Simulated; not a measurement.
**Be4ZnTe: one candidate of a structure search**

Where does this trial cell of Be4ZnTe go when cell and atoms are let free?

Method: DFT PBE, scalar-relativistic, plane waves, PAW.

### 1 Starting point

The structure is tetragonal, space group P4/mmm (No. 123). Conventional cell: a = 3.553 Å, b = 3.553 Å, c = 5.909 Å, α = 90.00°, β = 90.00°, γ = 90.00°. Be (site symmetry 2mm) is surrounded by 2 Te at 2.13 Å and 1 Be at 2.33 Å. Around Zn (site symmetry 4/mmm) lie 8 Be at 2.52 Å. Te (site symmetry 4/mmm) has 8 Be at 2.13 Å in its first shell of neighbours.

As a file:

```
Be Zn Te
1.0
     3.55265    0.00000    0.00000
     0.00000    3.55265    0.00000
     0.00000    0.00000    5.90925
Be Zn Te
4 1 1
Direct
  0.50000 0.00000 0.69755
  0.00000 0.50000 0.30245
  0.50000 0.00000 0.30245
  0.00000 0.50000 0.69755
  0.00000 0.00000 0.00000
  0.50000 0.50000 0.50000
```

Recipe of the guess: species swapped into a database cell of TlBiF4 (P4/mmm, No. 123), with Zn on the Tl sites, Te on the Bi sites and Be on the F sites. Lengths come from tabulated atomic sizes and are only a guess.

### 2 Probe: one point on a coarse mesh

Input file input.yaml:

```yaml
crystal:
  lattice:
    - [3.55264856, 0.0, 0.0]
    - [0.0, 3.55264856, 0.0]
    - [0.0, 0.0, 5.90924544]
  atoms:
    - { symbol: Be, position: [0.5, 0.0, 0.69755012] }
    - { symbol: Be, position: [0.0, 0.5, 0.30244988] }
    - { symbol: Be, position: [0.5, 0.0, 0.30244988] }
    - { symbol: Be, position: [0.0, 0.5, 0.69755012] }
    - { symbol: Zn, position: [0.0, 0.0, 0.0] }
    - { symbol: Te, position: [0.5, 0.5, 0.5] }
basis:
  ecutwfc: 420
kpoints:
  mp_grid: { grid: [6, 6, 4] }
hamiltonian:
  xc: pbe
scf:
  occupations: { method: gaussian, width: 0.1 }
  lower_state_search: "off"
output:
  forces: true
  stress: true
  eigenvalues: true
```

Run with:

```bash
$ dft run input.yaml --threads 1 --pin off --max-ram 2560MiB --backend cpu --events-out ev --progress --plain --runs-dir out
```

The log of the run, cut to the lines that bear on the results:

```text
Warning: RAYON_NUM_THREADS=1 ignored (pool sized by the plan → 1); use --threads N
[...]
Pseudopotentials: kind: paw
Pseudopotential: Be, paw, valence charge 2, recommended cutoff 420 eV (normal), Be.paw
Pseudopotential: Zn, paw, valence charge 12, recommended cutoff 420 eV (normal), Zn.paw
Pseudopotential: Te, paw, valence charge 16, recommended cutoff 420 eV (normal), Te.paw
Functional definition: PBE
[...]
Crystal: 6 atoms, lattice volume = 74.582 Å³
Basis set: ecut = 420 eV, 1463 PW (Γ), exchange–correlation on 48×48×80 points (8 copies of the dense FFT grid, shifted against one another)
Bands: 24, of which v1, the nominal top of the filled ones, is band 18 counted from 1 (17 counted from 0)
Symmetry: 16 space group operations
[...]
Free energy (F): -10661.249054 eV
[...]
E sigma→0 (E₀):  -10661.236791 eV
Entropy (-TS):   -0.024527 eV (-4.088 meV/atom)
Fermi energy:    10.721602 eV
[...]
--- Forces (eV/Å), atoms counted from 1 ---
  atom   1  Be     0.00000000     0.00000000     4.34583315
  atom   2  Be     0.00000000     0.00000000    -4.34583315
  atom   3  Be    -0.00000000     0.00000000    -4.34583315
  atom   4  Be     0.00000000     0.00000000     4.34583315
  atom   5  Zn     0.00000000     0.00000000     0.00000000
  atom   6  Te     0.00000000    -0.00000000    -0.00000000
[...]
--- Stress (GPa, compression-positive) ---
       35.471961       0.000000      -0.000000
        0.000000      35.471961      -0.000000
       -0.000000      -0.000000      25.865472
  P = ⅓ Tr σ = 32.2698 GPa (322.698 kbar)
--- Band table (eV; the first three rows and the last of 30) ---
[... band rows left out ...]
[...]
```

Wall time 3.5 s (1 thread of Arm Neoverse V1, shared host); peak memory 0.35 GiB.

Read-out: pressure 32.3 GPa, largest force 4.35 eV/Å, gap on this mesh none (metal). A guess like this is first relaxed loosely on the coarse mesh.

(Part 1 of 4 ends here.)
